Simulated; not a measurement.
# Ge started on a Ga site and H started in the widest void in beta-gallia Ga2O3, 121 atoms, charge 0

Wanted: geometry, formation energy and gap levels of the defect, compared across PBEsol, HSE06 and r²SCAN.

All numbers are computed with an electronic-structure code (PAW, plane waves).

## 1. The starting cell

121 atoms (47 Ga, 1 Ge, 72 O, 1 H); a = 12.277 Å, b = 9.142 Å, c = 11.621 Å, α = 90.00°, β = 103.72°, γ = 90.00°. All atoms were shaken off their sites by about 0.02 Å along each axis. Defect site 1: (0.410, 0.500, 0.602). Defect site 2: (0.500, 0.546, 0.500).

Steps to follow: (2) PBEsol relaxation at the single k point (¼, ¼, ¼), on 1 × NVIDIA GB200 with 8 threads of Arm Neoverse-V2; (3) HSE06 single point at the single k point (¼, ¼, ¼), on 1 × NVIDIA GB200 with 8 threads of Arm Neoverse-V2; (4) r²SCAN single point at the single k point (¼, ¼, ¼), on 1 × NVIDIA GB200 with 8 threads of Arm Neoverse-V2.

## 2. Relaxation of the positions (PBEsol)

File in.yaml:

```yaml
crystal:
  lattice:
    - [12.277475, 0.000000, 0.000875]
    - [0.000000, 9.141769, 0.000000]
    - [-2.757181, 0.000000, 11.289146]
  atoms:
    - { symbol: Ga, position: [0.412233, 0.165203, 0.102133] }
    - { symbol: Ga, position: [0.410755, 0.165776, 0.608132] }
    - { symbol: Ga, position: [0.410000, 0.496066, 0.101643] }
    - { symbol: Ga, position: [0.410894, 0.830855, 0.103240] }
    - { symbol: Ga, position: [0.406924, 0.829626, 0.599194] }
    - { symbol: Ga, position: [0.155086, 0.166484, 0.156278] }
    - { symbol: Ga, position: [0.157626, 0.171597, 0.656692] }
    - { symbol: Ga, position: [0.158621, 0.502195, 0.157878] }
    - { symbol: Ga, position: [0.161453, 0.498609, 0.652691] }
    - { symbol: Ga, position: [0.159202, 0.830233, 0.157617] }
    - { symbol: Ga, position: [0.157364, 0.838056, 0.659924] }
    - { symbol: Ga, position: [0.089112, 0.998160, 0.396315] }
    - { symbol: Ga, position: [0.092881, 0.998509, 0.897271] }
    - { symbol: Ga, position: [0.088979, 0.331012, 0.397472] }
    - { symbol: Ga, position: [0.090346, 0.333894, 0.897249] }
    - { symbol: Ga, position: [0.091048, 0.666004, 0.397457] }
    - { symbol: Ga, position: [0.091785, 0.666583, 0.899828] }
    - { symbol: Ga, position: [0.910294, 0.997820, 0.106522] }
    - { symbol: Ga, position: [0.908326, 0.000273, 0.598870] }
    - { symbol: Ga, position: [0.908983, 0.334533, 0.100728] }
    - { symbol: Ga, position: [0.909167, 0.329314, 0.601856] }
    - { symbol: Ga, position: [0.908026, 0.670768, 0.098566] }
    - { symbol: Ga, position: [0.909129, 0.666195, 0.603405] }
    - { symbol: Ga, position: [0.658138, 0.001075, 0.157226] }
    - { symbol: Ga, position: [0.656409, 0.000306, 0.653848] }
    - { symbol: Ga, position: [0.657417, 0.333410, 0.156821] }
    - { symbol: Ga, position: [0.660961, 0.334027, 0.657013] }
    - { symbol: Ga, position: [0.657097, 0.665382, 0.158317] }
    - { symbol: Ga, position: [0.659424, 0.668613, 0.658495] }
    - { symbol: Ga, position: [0.340818, 0.002895, 0.343854] }
    - { symbol: Ga, position: [0.343507, 0.005498, 0.845198] }
    - { symbol: Ga, position: [0.342683, 0.335507, 0.343747] }
    - { symbol: Ga, position: [0.340222, 0.334187, 0.842079] }
    - { symbol: Ga, position: [0.342379, 0.662086, 0.343850] }
    - { symbol: Ga, position: [0.339959, 0.663617, 0.841588] }
    - { symbol: Ga, position: [0.591227, 0.164668, 0.397578] }
    - { symbol: Ga, position: [0.589926, 0.164852, 0.898830] }
    - { symbol: Ga, position: [0.589117, 0.501910, 0.394909] }
    - { symbol: Ga, position: [0.588906, 0.502773, 0.900251] }
    - { symbol: Ga, position: [0.589874, 0.835949, 0.397393] }
    - { symbol: Ga, position: [0.590986, 0.835943, 0.900301] }
    - { symbol: Ga, position: [0.838989, 0.166478, 0.342064] }
    - { symbol: Ga, position: [0.840773, 0.165902, 0.841643] }
    - { symbol: Ga, position: [0.843135, 0.501142, 0.344524] }
    - { symbol: Ga, position: [0.841186, 0.502744, 0.843915] }
    - { symbol: Ga, position: [0.841870, 0.833563, 0.346782] }
    - { symbol: Ga, position: [0.838516, 0.835869, 0.843213] }
    - { symbol: Ge, position: [0.407088, 0.496945, 0.605021] }
    - { symbol: O, position: [0.333201, 0.168294, 0.444528] }
    - { symbol: O, position: [0.335271, 0.167673, 0.945037] }
    - { symbol: O, position: [0.334142, 0.500839, 0.448521] }
    - { symbol: O, position: [0.335310, 0.498628, 0.946728] }
    - { symbol: O, position: [0.334767, 0.829128, 0.446496] }
    - { symbol: O, position: [0.333226, 0.829189, 0.942508] }
    - { symbol: O, position: [0.326811, 0.168823, 0.216488] }
    - { symbol: O, position: [0.326372, 0.167888, 0.717818] }
    - { symbol: O, position: [0.326899, 0.503872, 0.220208] }
    - { symbol: O, position: [0.327614, 0.500371, 0.718589] }
    - { symbol: O, position: [0.327947, 0.834055, 0.219810] }
    - { symbol: O, position: [0.326751, 0.835318, 0.717554] }
    - { symbol: O, position: [0.003309, 0.164367, 0.372585] }
    - { symbol: O, position: [0.998545, 0.164742, 0.870574] }
    - { symbol: O, position: [0.999803, 0.501940, 0.372854] }
    - { symbol: O, position: [0.007148, 0.497028, 0.870579] }
    - { symbol: O, position: [0.002941, 0.835946, 0.375523] }
    - { symbol: O, position: [0.001490, 0.838602, 0.869468] }
    - { symbol: O, position: [0.167492, 0.002990, 0.058227] }
    - { symbol: O, position: [0.164139, 0.002826, 0.554225] }
    - { symbol: O, position: [0.164923, 0.329597, 0.058513] }
    - { symbol: O, position: [0.168164, 0.334034, 0.556500] }
    - { symbol: O, position: [0.165719, 0.666606, 0.055764] }
    - { symbol: O, position: [0.165791, 0.667206, 0.553612] }
    - { symbol: O, position: [0.836324, 0.001998, 0.447255] }
    - { symbol: O, position: [0.835716, 0.000909, 0.942832] }
    - { symbol: O, position: [0.833382, 0.331932, 0.444441] }
    - { symbol: O, position: [0.836737, 0.330798, 0.947430] }
    - { symbol: O, position: [0.834794, 0.667469, 0.446619] }
    - { symbol: O, position: [0.831290, 0.669566, 0.944019] }
    - { symbol: O, position: [0.173830, 0.996374, 0.281419] }
    - { symbol: O, position: [0.174373, 0.003332, 0.781578] }
    - { symbol: O, position: [0.173871, 0.333219, 0.283345] }
    - { symbol: O, position: [0.176427, 0.334552, 0.783354] }
    - { symbol: O, position: [0.175065, 0.666426, 0.280765] }
    - { symbol: O, position: [0.172782, 0.665557, 0.780818] }
    - { symbol: O, position: [0.826191, 0.997027, 0.218564] }
    - { symbol: O, position: [0.825454, 0.995493, 0.716400] }
    - { symbol: O, position: [0.828545, 0.329484, 0.217974] }
    - { symbol: O, position: [0.828252, 0.331904, 0.719006] }
    - { symbol: O, position: [0.826805, 0.669923, 0.220268] }
    - { symbol: O, position: [0.823904, 0.670788, 0.717796] }
    - { symbol: O, position: [0.497623, 0.001146, 0.131350] }
    - { symbol: O, position: [0.496192, 0.998062, 0.627671] }
    - { symbol: O, position: [0.494647, 0.334983, 0.126677] }
    - { symbol: O, position: [0.497980, 0.335247, 0.627706] }
    - { symbol: O, position: [0.492770, 0.667936, 0.125803] }
    - { symbol: O, position: [0.494313, 0.664982, 0.628626] }
    - { symbol: O, position: [0.501896, 0.002800, 0.374619] }
    - { symbol: O, position: [0.505645, 0.001303, 0.872753] }
    - { symbol: O, position: [0.503274, 0.332265, 0.372482] }
    - { symbol: O, position: [0.504893, 0.332730, 0.872436] }
    - { symbol: O, position: [0.502221, 0.667230, 0.370938] }
    - { symbol: O, position: [0.505496, 0.667532, 0.872239] }
    - { symbol: O, position: [0.666263, 0.171956, 0.055294] }
    - { symbol: O, position: [0.662259, 0.166347, 0.554650] }
    - { symbol: O, position: [0.664203, 0.502023, 0.056952] }
    - { symbol: O, position: [0.664963, 0.501202, 0.554897] }
    - { symbol: O, position: [0.664819, 0.839655, 0.057653] }
    - { symbol: O, position: [0.666249, 0.834827, 0.554212] }
    - { symbol: O, position: [0.673557, 0.165899, 0.281258] }
    - { symbol: O, position: [0.675005, 0.166231, 0.779805] }
    - { symbol: O, position: [0.673399, 0.501461, 0.281563] }
    - { symbol: O, position: [0.670466, 0.493514, 0.779890] }
    - { symbol: O, position: [0.672567, 0.833808, 0.282630] }
    - { symbol: O, position: [0.672817, 0.829584, 0.779321] }
    - { symbol: O, position: [0.996272, 0.163149, 0.130342] }
    - { symbol: O, position: [0.998645, 0.165026, 0.627733] }
    - { symbol: O, position: [0.995014, 0.501765, 0.129443] }
    - { symbol: O, position: [0.996902, 0.496932, 0.629109] }
    - { symbol: O, position: [0.993804, 0.829797, 0.125780] }
    - { symbol: O, position: [0.994452, 0.833543, 0.626181] }
    - { symbol: H, position: [0.501230, 0.547502, 0.504743] }
  symmetry: { detect: false }
kpoints:
  mp_grid: { grid: [1, 1, 1], shift: [0.25, 0.25, 0.25] }
hamiltonian:
  xc: pbesol
scf:
  occupations: { method: fermi_dirac, width: 0.01 }
relax:
  f_tol: 0.03
  max_steps: 80
  escape_saddle: false
  adjacent_minimum: "off"
output:
  forces: true
  eigenvalues: true
  populations: true
```

Started as:

```sh
$ dft run in.yaml --threads 8 --pin off --max-ram 118750MiB --runs-dir r --events-out ev --progress --plain --backend cuda --devices 0, --max-vram 170GiB
```

The runs that follow: Single point with HSE06; r²SCAN on the same atoms.

What does the calculation give? Wanted: for each run, formation energy; host gap; top filled to lowest empty.

As calculated:

```
             level         time  formation energy (eV)  host gap (eV)  top filled to lowest empty (eV)
PBEsol, relaxation  9.3 s (GPU)                   3.31           2.22                             2.06
             HSE06   54 s (GPU)                   3.90           4.15                             3.66
            r²SCAN  6.7 s (GPU)                   3.83           2.97                             2.71
```

```
     quantity                             value
   relaxation  6 recorded steps, 3.08 eV gained
largest shift                     0.43 Å (H121)
```

The relaxation lowers the energy by 3.08 eV; the largest shift is 0.43 Å (H121). The formation energy goes from 3.31 eV (PBEsol) to 3.90 eV (HSE06). The reservoirs are the elements' reference phases; where the defect changes the composition, the value depends on that choice. r²SCAN puts 1 localised level over 0.1 eV inside the gap, at 1.16 (filled) eV, the tightest of them shared by about 7 atoms. The HSE06 single point took about 8 times as long as the r²SCAN one on the same kind of device. The host's edges were read at Γ, so band-like levels at this k point need not coincide with them. One k point and a cell of this size can leave errors of several tenths of an eV.
